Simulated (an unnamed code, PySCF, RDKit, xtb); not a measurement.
# Which structure has the formula C4H9ClMg?, part 2 of 3

Task: start from the formula C4H9ClMg, draw up candidate structures, narrow them down in stages, and characterise the one that lies lowest at 298.15 K.

xtb, the unnamed code and PySCF; isolated molecules. The steps go on from the part before.

## (6) After refinement

```
label     spin  r2SCAN-D4/def2-SVP (kcal/mol)  PBE-D3(BJ)/def2-SVP, relaxed (kcal/mol)  time                   note
c102a  singlet                            2.3                                      0.0  30 s  same minimum as c417a
c417a  singlet                            0.0                                      0.0  29 s                       
c885a  singlet                            7.5                                      2.3  41 s                       
c114b  singlet                            6.7                                      2.3  39 s                       
c119c  singlet                            9.9                                      4.8  37 s                       
c255a  singlet                            2.7                                      5.7  17 s
```

c102a: Bond lengths: C1–C2 1.538 Å, C2–C3 1.533 Å, C2–C4 1.533 Å, C1–Mg6 2.114 Å, Cl5–Mg6 2.227 Å, C1–H7 1.112 Å, C1–H8 1.112 Å, C2–H9 1.117 Å, C3–H10 1.109 Å, C3–H11 1.118 Å, C3–H12 1.109 Å, C4–H13 1.118 Å, C4–H14 1.109 Å, C4–H15 1.109 Å. Some angles: C1–C2–C3 111.5°, C1–C2–C4 111.5°, C3–C2–C4 110.7°, C2–C1–Mg6 109.0°, C1–Mg6–Cl5 179.9°, C1–C2–H9 109.0°, C3–C2–H9 107.0°, C4–C2–H9 107.0°, C2–C1–H7 110.9°, C2–C1–H8 110.9°.

c417a: Bond lengths: C1–C2 1.533 Å, C2–C3 1.533 Å, C2–C4 1.538 Å, C4–Mg6 2.114 Å, Cl5–Mg6 2.227 Å, C1–H7 1.109 Å, C1–H8 1.118 Å, C1–H9 1.109 Å, C2–H10 1.117 Å, C3–H11 1.109 Å, C3–H12 1.109 Å, C3–H13 1.118 Å, C4–H14 1.112 Å, C4–H15 1.112 Å. Some angles: C1–C2–C3 110.7°, C1–C2–C4 111.5°, C3–C2–C4 111.5°, C2–C4–Mg6 109.0°, C4–Mg6–Cl5 179.9°, C1–C2–H10 107.0°, C3–C2–H10 107.0°, C4–C2–H10 109.0°, C2–C1–H7 111.7°, C2–C1–H8 110.9°.

c885a: Bond lengths: C1–C2 1.529 Å, C2–C3 1.534 Å, C3–C4 1.536 Å, C4–Mg6 2.112 Å, Cl5–Mg6 2.227 Å, C1–H7 1.110 Å, C1–H8 1.108 Å, C1–H9 1.110 Å, C2–H10 1.122 Å, C2–H11 1.114 Å, C3–H12 1.114 Å, C3–H13 1.116 Å, C4–H14 1.111 Å, C4–H15 1.114 Å. Some angles: C1–C2–C3 114.5°, C2–C3–C4 113.9°, C3–C4–Mg6 111.6°, C4–Mg6–Cl5 179.2°, C1–C2–H10 108.8°, C1–C2–H11 109.8°, C3–C2–H10 109.0°, C3–C2–H11 109.1°, C2–C1–H7 111.2°, C2–C1–H8 111.9°.

c114b: Bond lengths: C1–C2 1.537 Å, C2–C3 1.538 Å, C3–C4 1.530 Å, C1–Mg6 2.114 Å, Cl5–Mg6 2.227 Å, C1–H7 1.113 Å, C1–H8 1.111 Å, C2–H9 1.112 Å, C2–H10 1.117 Å, C3–H11 1.111 Å, C3–H12 1.123 Å, C4–H13 1.108 Å, C4–H14 1.112 Å, C4–H15 1.110 Å. Some angles: C1–C2–C3 114.6°, C2–C1–Mg6 110.6°, C2–C3–C4 114.4°, C1–Mg6–Cl5 179.1°, C1–C2–H9 109.5°, C1–C2–H10 110.8°, C3–C2–H9 108.1°, C3–C2–H10 107.9°, C2–C1–H7 111.2°, C2–C1–H8 111.1°.

## (7) Vibrations and thermal terms

The lowest few in one piece go on as finalists (c255a drops out). Harmonic vibrations at PBE-D3(BJ)/def2-SVP test each finalist and give the zero-point energy and the thermal terms. The first, c417a:

Input file input.yaml:

```yaml
crystal:
  periodic: [false, false, false]
  atoms:
    - {symbol: C, position_ang: [-0.529355, 0.795136, -0.500202]}
    - {symbol: C, position_ang: [-0.829327, -0.211130, 0.616947]}
    - {symbol: C, position_ang: [-0.485221, -1.636279, 0.168357]}
    - {symbol: C, position_ang: [-2.288670, -0.107031, 1.091727]}
    - {symbol: Cl, position_ang: [-4.923659, -1.070423, -2.220773]}
    - {symbol: Mg, position_ang: [-3.570830, -0.576007, -0.522163]}
    - {symbol: H, position_ang: [-0.762560, 1.833856, -0.189293]}
    - {symbol: H, position_ang: [-1.143511, 0.576648, -1.408480]}
    - {symbol: H, position_ang: [0.532474, 0.762945, -0.820205]}
    - {symbol: H, position_ang: [-0.150895, 0.035709, 1.469718]}
    - {symbol: H, position_ang: [0.578133, -1.736679, -0.131834]}
    - {symbol: H, position_ang: [-0.687144, -2.377438, 0.968292]}
    - {symbol: H, position_ang: [-1.097100, -1.933010, -0.719005]}
    - {symbol: H, position_ang: [-2.480082, -0.799565, 1.941045]}
    - {symbol: H, position_ang: [-2.511643, 0.915983, 1.467688]}
basis:
  gaussian: {orbitals: def2-SVP}
hamiltonian: {xc: {name: PBE}, dispersion: d3bj}
scf: {lower_state_search: "off"}
phonons: {}
```

Started as:

```sh
$ dft run input.yaml --threads 2 --pin off --max-ram 4350MiB --events-out events.jsonl --progress --plain --runs-dir runs
```

Standard output (excerpt; [...] marks lines left out):

```text
Warning: RAYON_NUM_THREADS=2 ignored (pool sized by the plan → 2); use --threads N
Functional definition: PBE
  name "PBE"
[...]
1528 factors; their error is unknown
[...]
mean field -22240.49145234 eV, -817.3229857268 hartree, gradient 6.4e-6 eV, S^2 0.000000; 0 other end points of the search recorded, 0 dependent functions left out
[...]
reference -22240.49150336 eV, -817.3229876017 hartree; 31, 31 occupied and 106, 106 virtual orbitals, 1528 factors
[...]
Atom 12 at    -1.097100    -1.933010    -0.719005 Å, force    -0.000174    -0.000385     0.000033 eV/Å
Atom 13 at    -2.480082    -0.799565     1.941045 Å, force    -0.000210    -0.000272     0.000092 eV/Å
Atom 14 at    -2.511643     0.915983     1.467688 Å, force    -0.000086    -0.000355     0.000158 eV/Å
Dipole moment:     0.409338     0.122584     0.416070 e Å
[...]
Checks for a lower state left out: stability, starts, cluster_reference, orbital_swaps, neighbouring_geometries, increment
```

Wall time 3.2 min (2 threads of Arm Neoverse V1, shared host); peak memory 0.17 GiB.

## (8) Zero-point energy and free-energy terms

At 298.15 K and 1 atm, ideal gas, rigid rotor and harmonic oscillator:

```
label              SMILES     spin  point group  lowest mode (cm⁻¹)  zero-point (kcal/mol)  G − E (kcal/mol)
c417a  CC(C)[CH2][Mg][Cl]  singlet           Cs                  50                   74.0              52.1
c885a    CCC[CH2][Mg][Cl]  singlet           C1                  40                   74.3              51.7
c114b    CCC[CH2][Mg][Cl]  singlet           C1                  29                   74.4              51.8
c119c  CC[C@H](C)[Mg][Cl]  singlet           C1                  50                   74.1              51.7
```

Chiral structures get −RT ln 2 for their mirror image.

## (9) Energies at the top level

Each finalist gets a single point at CCSD(T)/def2-SVP + MP2/def2-TZVPP - MP2/def2-SVP.

c417a, CCSD(T)/def2-SVP:

Changes to input.yaml since step 7:

```diff
@@ -19,5 +19,6 @@
 basis:
-  gaussian: {orbitals: def2-SVP}
-hamiltonian: {xc: {name: PBE}, dispersion: d3bj}
-scf: {lower_state_search: "off"}
-phonons: {}
+  gaussian:
+    orbitals: def2-SVP
+correlation:
+  method: ccsd_t
+  frozen_orbitals: {H: 0, C: 1, Cl: 5, Mg: 1}
```

Started as:

```sh
$ dft run input.yaml --threads 2 --pin off --max-ram 4350MiB --events-out events.jsonl --progress --plain --runs-dir runs
```

Standard output (excerpt; [...] marks lines left out):

```text
Warning: RAYON_NUM_THREADS=2 ignored (pool sized by the plan → 2); use --threads N
Functional definition: HF
  name "HF"
[...]
1364 factors; integrals over basis functions are off by at most 9.9e-4 eV
[...]
mean field -22192.68827515 eV, -815.5662513673 hartree, gradient 2.6e-6 eV, S^2 0.000000; 0 other end points of the search recorded, 0 dependent functions left out
10 core orbitals not correlated: weight in the atoms' cores, before any rotation towards them, 1.000 or more for the frozen orbitals, at most 0.000 for the correlated occupied ones
reference -22192.68827515 eV, -815.5662513673 hartree; 21, 21 occupied and 106, 106 virtual orbitals, 1364 factors
second order -20.53640760 eV of doubles, -0.00000000 eV of singles
cycle   1  -21.78047584 eV  change    -1.2e0 eV  update   9.1e-2
[...]
cycle   9  -22.39677096 eV  change    9.4e-6 eV  update   1.7e-5
perturbative correction -0.65332987 eV, -0.0240094297 hartree
Total energy: -22215.73837598 eV, -816.4133269488 hartree
```

Run time: 49 s. Hardware: 2 threads of Arm Neoverse V1, shared host; peak memory 1.1 GiB.

## (10) c417a at MP2/def2-TZVPP

Changes to input.yaml since step 9:

```diff
@@ -20,5 +20,5 @@
   gaussian:
-    orbitals: def2-SVP
+    orbitals: def2-TZVPP
 correlation:
-  method: ccsd_t
+  method: mp2
   frozen_orbitals: {H: 0, C: 1, Cl: 5, Mg: 1}
```

Started as:

```sh
$ dft run input.yaml --threads 2 --pin off --max-ram 4350MiB --events-out events.jsonl --progress --plain --runs-dir runs
```

Standard output (excerpt; [...] marks lines left out):

```text
Warning: RAYON_NUM_THREADS=2 ignored (pool sized by the plan → 2); use --threads N
[... 2 set-up lines as earlier in the session ...]
[...]
1964 factors; integrals over basis functions are off by at most 9.8e-4 eV
[...]
mean field -22203.40389888 eV, -815.9600432760 hartree, gradient 5.9e-6 eV, S^2 0.000000; 0 other end points of the search recorded, 0 dependent functions left out
10 core orbitals not correlated: weight in the atoms' cores, before any rotation towards them, 1.000 or more for the frozen orbitals, at most 0.000 for the correlated occupied ones
reference -22203.40389888 eV, -815.9600432760 hartree; 21, 21 occupied and 293, 293 virtual orbitals, 1964 factors
second order -29.91961050 eV of doubles, -0.00000000 eV of singles
Total energy: -22233.32350938 eV, -817.0595686817 hartree
```

Wall time 14 s (2 threads of Arm Neoverse V1, shared host); peak memory 1.1 GiB.

## (11) c885a at CCSD(T)/def2-SVP

Input file input.yaml:

```yaml
crystal:
  periodic: [false, false, false]
  atoms:
    - {symbol: C, position_ang: [-2.812346, 0.482996, -0.324145]}
    - {symbol: C, position_ang: [-1.349577, 0.417085, 0.114931]}
    - {symbol: C, position_ang: [-0.589883, -0.816420, -0.388948]}
    - {symbol: C, position_ang: [0.889231, -0.848969, 0.025441]}
    - {symbol: Cl, position_ang: [1.400073, -0.031750, 4.256193]}
    - {symbol: Mg, position_ang: [1.129056, -0.439093, 2.083855]}
    - {symbol: H, position_ang: [-3.376201, -0.408261, 0.021767]}
    - {symbol: H, position_ang: [-3.324001, 1.381102, 0.076043]}
    - {symbol: H, position_ang: [-2.893743, 0.515974, -1.430329]}
    - {symbol: H, position_ang: [-1.306341, 0.439466, 1.235467]}
    - {symbol: H, position_ang: [-0.813654, 1.335018, -0.217281]}
    - {symbol: H, position_ang: [-1.112087, -1.728068, -0.019292]}
    - {symbol: H, position_ang: [-0.690935, -0.853066, -1.499876]}
    - {symbol: H, position_ang: [1.360373, -1.820078, -0.238917]}
    - {symbol: H, position_ang: [1.462639, -0.073700, -0.532739]}
basis:
  gaussian:
    orbitals: def2-SVP
correlation:
  method: ccsd_t
  frozen_orbitals: {H: 0, C: 1, Cl: 5, Mg: 1}
```

Started as:

```sh
$ dft run input.yaml --threads 2 --pin off --max-ram 4350MiB --events-out events.jsonl --progress --plain --runs-dir runs
```

Standard output (excerpt; [...] marks lines left out):

```text
Warning: RAYON_NUM_THREADS=2 ignored (pool sized by the plan → 2); use --threads N
[... 2 set-up lines as earlier in the session ...]
[...]
1363 factors; integrals over basis functions are off by at most 1.3e-3 eV
[...]
mean field -22192.65786320 eV, -815.5651337489 hartree, gradient 2.7e-6 eV, S^2 0.000000; 0 other end points of the search recorded, 0 dependent functions left out
10 core orbitals not correlated: weight in the atoms' cores, before any rotation towards them, 1.000 or more for the frozen orbitals, at most 0.000 for the correlated occupied ones
reference -22192.65786320 eV, -815.5651337489 hartree; 21, 21 occupied and 106, 106 virtual orbitals, 1363 factors
second order -20.43704621 eV of doubles, -0.00000000 eV of singles
cycle   1  -21.71329818 eV  change    -1.3e0 eV  update   9.0e-2
[...]
cycle   9  -22.32510339 eV  change    9.4e-6 eV  update   1.7e-5
perturbative correction -0.63955694 eV, -0.0235032839 hartree
Total energy: -22215.62252353 eV, -816.4090694498 hartree
```

Wall time 50 s (2 threads of Arm Neoverse V1, shared host); peak memory 1.1 GiB.

## (12) Free energies and the winner

Energies in kcal/mol from c417a; G adds the thermal terms to the CCSD(T)/def2-SVP + MP2/def2-TZVPP - MP2/def2-SVP energy. The columns left of the relaxed level are at the tight-binding geometries.

```
label              SMILES     spin  GFN2-xTB  HF/STO-3G  r2SCAN-D4/def2-SVP  PBE-D3(BJ)/def2-SVP  HF/def2-SVP  MP2/def2-SVP  CCSD(T)/def2-SVP + MP2/def2-TZVPP - MP2/def2-SVP    G  share at equilibrium     T1
c417a  CC(C)[CH2][Mg][Cl]  singlet       0.0        0.0                 0.0                  0.0          0.0           0.0                                               0.0  0.0                97.0 %  0.008
c885a    CCC[CH2][Mg][Cl]  singlet       4.2        8.2                 7.5                  2.3          0.7           3.0                                               2.7  2.4                 1.8 %  0.008
c114b    CCC[CH2][Mg][Cl]  singlet       3.7        6.5                 6.7                  2.3          2.0           3.2                                               3.0  2.6                 1.1 %  0.008
c119c  CC[C@H](C)[Mg][Cl]  singlet       3.6       10.6                 9.9                  4.8          5.0           5.7                                               5.8  5.4               < 0.1 %  0.009
```

Lowest found: c417a, `CC(C)[CH2][Mg][Cl]`, a singlet of point group Cs. Bond lengths: C1–C2 1.533 Å, C2–C3 1.533 Å, C2–C4 1.538 Å, C4–Mg6 2.114 Å, Cl5–Mg6 2.227 Å, C1–H7 1.109 Å, C1–H8 1.118 Å, C1–H9 1.109 Å, C2–H10 1.117 Å, C3–H11 1.109 Å, C3–H12 1.109 Å, C3–H13 1.118 Å, C4–H14 1.112 Å, C4–H15 1.112 Å. Some angles: C1–C2–C3 110.7°, C1–C2–C4 111.5°, C3–C2–C4 111.5°, C2–C4–Mg6 109.0°, C4–Mg6–Cl5 179.9°, C1–C2–H10 107.0°, C3–C2–H10 107.0°, C4–C2–H10 109.0°, C2–C1–H7 111.7°, C2–C1–H8 110.9°.

```xyz
15

C    -0.5294    0.7951   -0.5002
C    -0.8293   -0.2111    0.6169
C    -0.4852   -1.6363    0.1684
C    -2.2887   -0.1070    1.0917
Cl   -4.9237   -1.0704   -2.2208
Mg   -3.5708   -0.5760   -0.5222
H    -0.7626    1.8339   -0.1893
H    -1.1435    0.5766   -1.4085
H     0.5325    0.7629   -0.8202
H    -0.1509    0.0357    1.4697
H     0.5781   -1.7367   -0.1318
H    -0.6871   -2.3774    0.9683
H    -1.0971   -1.9330   -0.7190
H    -2.4801   -0.7996    1.9410
H    -2.5116    0.9160    1.4677
```

## (13) Density, orbitals and dipole (PBE0/def2-SVPD)

Input file input.yaml:

```yaml
crystal:
  periodic: [false, false, false]
  atoms:
    - {symbol: C, position_ang: [-0.529355, 0.795136, -0.500202]}
    - {symbol: C, position_ang: [-0.829327, -0.211130, 0.616947]}
    - {symbol: C, position_ang: [-0.485221, -1.636279, 0.168357]}
    - {symbol: C, position_ang: [-2.288670, -0.107031, 1.091727]}
    - {symbol: Cl, position_ang: [-4.923659, -1.070423, -2.220773]}
    - {symbol: Mg, position_ang: [-3.570830, -0.576007, -0.522163]}
    - {symbol: H, position_ang: [-0.762560, 1.833856, -0.189293]}
    - {symbol: H, position_ang: [-1.143511, 0.576648, -1.408480]}
    - {symbol: H, position_ang: [0.532474, 0.762945, -0.820205]}
    - {symbol: H, position_ang: [-0.150895, 0.035709, 1.469718]}
    - {symbol: H, position_ang: [0.578133, -1.736679, -0.131834]}
    - {symbol: H, position_ang: [-0.687144, -2.377438, 0.968292]}
    - {symbol: H, position_ang: [-1.097100, -1.933010, -0.719005]}
    - {symbol: H, position_ang: [-2.480082, -0.799565, 1.941045]}
    - {symbol: H, position_ang: [-2.511643, 0.915983, 1.467688]}
basis:
  gaussian:
    orbitals: def2-SVPD
hamiltonian:
  xc: {name: PBE0}
output:
  forces: true
  orbitals: {seedname: orbitals}
```

Started as:

```sh
$ dft run input.yaml --threads 2 --pin off --max-ram 4350MiB --events-out events.jsonl --progress --plain --runs-dir runs
```

Standard output (excerpt; [...] marks lines left out):

```text
Warning: RAYON_NUM_THREADS=2 ignored (pool sized by the plan → 2); use --threads N
Functional definition: PBE0
  name "PBE0"
[...]
1746 factors; their error is unknown
[...]
mean field -22243.44404616 eV, -817.4314915484 hartree, gradient 1.2e-5 eV, S^2 0.000000; 0 other end points of the search recorded, 0 dependent functions left out
[...]
reference -22243.44409772 eV, -817.4314934433 hartree; 31, 31 occupied and 169, 169 virtual orbitals, 1746 factors
[...]
Atom 10 at     0.578133    -1.736679    -0.131834 Å, force    -0.300236     0.045939     0.091889 eV/Å
Atom 11 at    -0.687144    -2.377438     0.968292 Å, force     0.056154     0.229310    -0.215909 eV/Å
Atom 12 at    -1.097100    -1.933010    -0.719005 Å, force     0.191799     0.084025     0.254367 eV/Å
Atom 13 at    -2.480082    -0.799565     1.941045 Å, force     0.087869     0.191416    -0.221548 eV/Å
Atom 14 at    -2.511643     0.915983     1.467688 Å, force     0.096565    -0.275426    -0.092728 eV/Å
Dipole moment:     0.437233     0.139952     0.476965 e Å
```

It took 9.9 s on 2 threads of Arm Neoverse V1, shared host; peak memory 0.64 GiB.

(Part 2 of 3 ends here.)
